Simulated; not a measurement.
# Li2PbSe2: a trial structure relaxed, part 2 of 2

Aim: relax a trial structure of Li2PbSe2 and see where it ends.

DFT PBE, scalar-relativistic, plane waves, PAW. The steps go on from the part before.

## Step 4: Relaxation on the finer mesh

The end of the coarse run is made exact in the group found at a tolerance of 0.06 Å and reduced to its primitive cell.

File input.yaml:

```yaml
crystal:
  lattice:
    - [5.581390639, 0.0, 0.0]
    - [0.0, 5.581390639, 0.0]
    - [0.0, 0.0, 5.0730796234]
  atoms:
    - { symbol: Li, position: [0.0, 0.0, 0.5] }
    - { symbol: Li, position: [0.5, 0.5, 0.5] }
    - { symbol: Pb, position: [0.5, 0.5, 0.0] }
    - { symbol: Se, position: [0.0, 0.5, 0.0] }
    - { symbol: Se, position: [0.5, 0.0, 0.0] }
basis:
  ecutwfc: 420
kpoints:
  mp_grid: { grid: [8, 8, 8] }
hamiltonian:
  xc: pbe
scf:
  occupations: { method: gaussian, width: 0.1 }
output:
  forces: true
  stress: true
  eigenvalues: true
  write_density: true
  write_potential: true
  elf: true
  volumetric_format: npy
relax:
  adjacent_minimum: "off"
  f_tol: 0.01
  max_steps: 80
  cell: { stress_tol: 0.05 }
```

The run is started by

```bash
dft run input.yaml --threads 1 --pin off --max-ram 2048MiB --backend cpu --events-out ev --progress --plain --runs-dir out
```

The program printed, cut to the lines that bear on the results:

```text
Warning: RAYON_NUM_THREADS=1 ignored (pool sized by the plan → 1); use --threads N
[...]
Pseudopotentials: kind: paw
Pseudopotential: Li, paw, valence charge 3, recommended cutoff 420 eV (normal), Li.paw
Pseudopotential: Pb, paw, valence charge 14, recommended cutoff 420 eV (normal), Pb.paw
Pseudopotential: Se, paw, valence charge 16, recommended cutoff 420 eV (normal), Se.paw
Functional definition: PBE
[...]
Crystal: 5 atoms, lattice volume = 158.036 Å³
Basis set: ecut = 420 eV, 3125 PW (Γ), exchange–correlation on 80×80×72 points (8 copies of the dense FFT grid, shifted against one another)
Bands: 32, of which v1, the nominal top of the filled ones, is band 26 counted from 1 (25 counted from 0)
Symmetry: 16 space group operations
Space group: P4/mmm (ITA 123), of the structure as read, at distance tolerance 5.4e-5 Å
k-points: 75 of 512
[...]
  atom   5  Se     0.00000000     0.00000000     0.00000000
[...]
--- Stress (GPa, compression-positive) ---
       -0.001399       0.000000       0.000000
        0.000000      -0.001399       0.000000
        0.000000       0.000000      -0.002704
  P = ⅓ Tr σ = -0.0018 GPa (-0.018 kbar)
--- Band table (eV; the first three rows and the last of 75) ---
[...]
--- Relaxed structure (4 steps of the walk, 4 accepted, 1 SCFs on fresh bases) ---
  F+E_penalty+E_count = -23254.09459148 eV   max|allowed force component| = 1.499e-30 eV/Å   (the final SCF, on the basis selected at the relaxed cell)
  cell:  # Å, volume = 162.1585 Å³
    - [5.657421925624402, -5.591863957360706e-35, 0.0]
    - [-5.591863957360706e-35, 5.657421925624402, 0.0]
    - [0.0, 0.0, 5.066435793122083]
  atoms:
    - { symbol: Li, position: [2.7699372256776242e-36, -5.863370769682561e-37, 0.5] }
    - { symbol: Li, position: [0.5, 0.5, 0.5] }
    - { symbol: Pb, position: [0.5, 0.5, 0.0] }
    - { symbol: Se, position: [1.9948939630184354e-36, 0.5, 0.0] }
    - { symbol: Se, position: [0.5, 1.46921244573655e-36, 0.0] }
```

Run time: 2.3 min. Hardware: 1 thread of Arm Neoverse V1, shared host; peak memory 0.6 GiB.

Step by step:

```
step  E - E(step 1) (eV/cell)  largest force component (eV/Å)  pressure (GPa)  volume (Å³)
   1                   0.0000                          0.0000            0.83       158.04
   2                  -0.0175                          0.0000            0.02       161.64
   3                  -0.0184                          0.0000            0.02       161.94
   4                  -0.0184                          0.0000            0.00       162.16
   5                  -0.0186                          0.0000            0.00       162.16
```

Step 1 is the start. Step 5 repeats the geometry before it on a plane-wave basis chosen anew for that cell, so its energy need not be comparable with the rows above.

|  | before | after | change |
| --- | --- | --- | --- |
| a (Å) | 5.581 | 5.657 | +1.4 % |
| b (Å) | 5.581 | 5.657 | +1.4 % |
| c (Å) | 5.073 | 5.066 | -0.1 % |
| volume (Å³/atom) | 31.61 | 32.43 | +2.6 % |
| shortest distance (Å) | 2.537 | 2.533 | -0.1 % |
| space group (0.01 Å) | P4/mmm | P4/mmm | same |

Forces and stress were held to the start's 16 operations: a distortion of lower symmetry was not tested.

Density in a lattice plane of the grid's cell (edges 5.66 and 5.07 Å, at 0.500 of the third edge), which holds Li and Pb and Se.

Ten even steps from '0' (0.01 e/Å³) to '9' (41.47 e/Å³):
```
531000000001110000000013
000000000000000000000000
000000000000000000000000
000000000000000000000000
000000000000000000000000
000000000000000000000000
000000000000000000000000
000000000000100000000000
000000000001110000000000
000000000000100000000000
000000000000000000000000
000000000000000000000000
000000000000000000000000
000000000000000000000000
000000000000000000000000
000000000000000000000000
531000000001110000000013
961000000011211000000016
```
Columns run along the first of these edges and rows up along the second, over one cell in 24 and 18 even steps from the bottom left corner. Atoms in the plane (fractional): Li at (0.50, 0.50), Pb at (0.50, 0.00), Se at (0.00, 0.00).

ELF in the same plane.

Values, 10 rows by 12 columns:
```
0.58 0.72 0.68 0.32 0.35 0.31 0.14 0.31 0.35 0.32 0.68 0.72
0.78 0.75 0.58 0.29 0.38 0.43 0.44 0.43 0.38 0.29 0.58 0.75
0.62 0.55 0.34 0.24 0.42 0.48 0.41 0.48 0.42 0.24 0.34 0.55
0.18 0.15 0.11 0.12 0.07 0.08 0.40 0.08 0.07 0.12 0.11 0.15
0.03 0.03 0.03 0.03 0.01 0.76 0.96 0.76 0.01 0.03 0.03 0.03
0.18 0.15 0.11 0.12 0.07 0.08 0.40 0.08 0.07 0.12 0.11 0.15
0.62 0.55 0.34 0.24 0.42 0.48 0.41 0.48 0.42 0.24 0.34 0.55
0.78 0.75 0.58 0.29 0.38 0.43 0.44 0.43 0.38 0.29 0.58 0.75
0.58 0.72 0.68 0.32 0.35 0.31 0.14 0.31 0.35 0.32 0.68 0.72
0.13 0.51 0.71 0.34 0.37 0.10 0.00 0.10 0.37 0.34 0.71 0.51
```
Columns run along the first of these edges and rows up along the second, over one cell in 12 and 10 even steps from the bottom left corner. Atoms in the plane (fractional): Li at (0.50, 0.50), Pb at (0.50, 0.00), Se at (0.00, 0.00).

Both are smooth fields of the valence electrons: close to the nuclei they are not physical.

Maxima of ELF outside the ion cores: 0.85 beside Se, off the lines to its neighbours, 0.9 Å from Se; 0.58 on the Li–Pb line, 1.2 Å from Li.

## Step 5: A run with other settings

File input.yaml:

```yaml
crystal:
  lattice:
    - [5.6574219256, 0.0, 0.0]
    - [0.0, 5.6574219256, 0.0]
    - [0.0, 0.0, 5.0664357931]
  atoms:
    - { symbol: Li, position: [0.0, 0.0, 0.5], spin: 2.0 }
    - { symbol: Li, position: [0.5, 0.5, 0.5] }
    - { symbol: Pb, position: [0.5, 0.5, 0.0] }
    - { symbol: Se, position: [0.0, 0.5, 0.0] }
    - { symbol: Se, position: [0.5, 0.0, 0.0] }
basis:
  ecutwfc: 420
kpoints:
  mp_grid: { grid: [8, 8, 8] }
hamiltonian:
  xc: pbe
scf:
  occupations: { method: gaussian, width: 0.1 }
  max_iter: 100
output:
  forces: true
  eigenvalues: true
  stress: true
```

The run is started by

```bash
dft run input.yaml --threads 1 --pin off --max-ram 2048MiB --backend cpu --events-out ev --progress --plain --runs-dir out
```

The program printed:

```text
Error: inconsistent input (magnetization.spin_polarized): false but per-atom `spin:`, `per_species`, `initial_magnetization`, `magnetic_field`, or `spin_locking` is set
```

Wall time 0.02 s (1 thread of Arm Neoverse V1, shared host); peak memory 0.03 GiB.

## Step 6: Diagnosis

The run ended at the input check. It says: «inconsistent input (magnetization.spin_polarized): false but per-atom `spin:`, `per_species`, `initial_magnetization`, `magnetic_field`, or `spin_locking` is set»

Starting moments are given, but spin polarisation is off.

The cure: switch spin polarisation on, or remove the moments.

## Step 7: Summary of results

The summary covers parts 1 to 2. Changes of volume or cell count from the first structure of part 1.

| quantity | value |
| --- | --- |
| symmetry at the end (tolerance 0.05 Å) | space group P4/mmm (No. 123) |
| conventional cell | a = 5.657 Å, b = 5.657 Å, c = 5.066 Å, α = 90.00°, β = 90.00°, γ = 90.00° |
| volume | 32.43 Å³/atom |
| energy over the elements | -0.03 eV/atom |
| gap on the mesh | none (metal) |

The space group P4/mmm (No. 123) is kept, and the volume per atom grows by 25.0 % from the first guess. The formation energy of this structure is too near zero to say whether it is bound against the elements. No finished test with a distortion of lower symmetry is shown, so the end may be a saddle point. Spin-orbit coupling is left out for Pb.
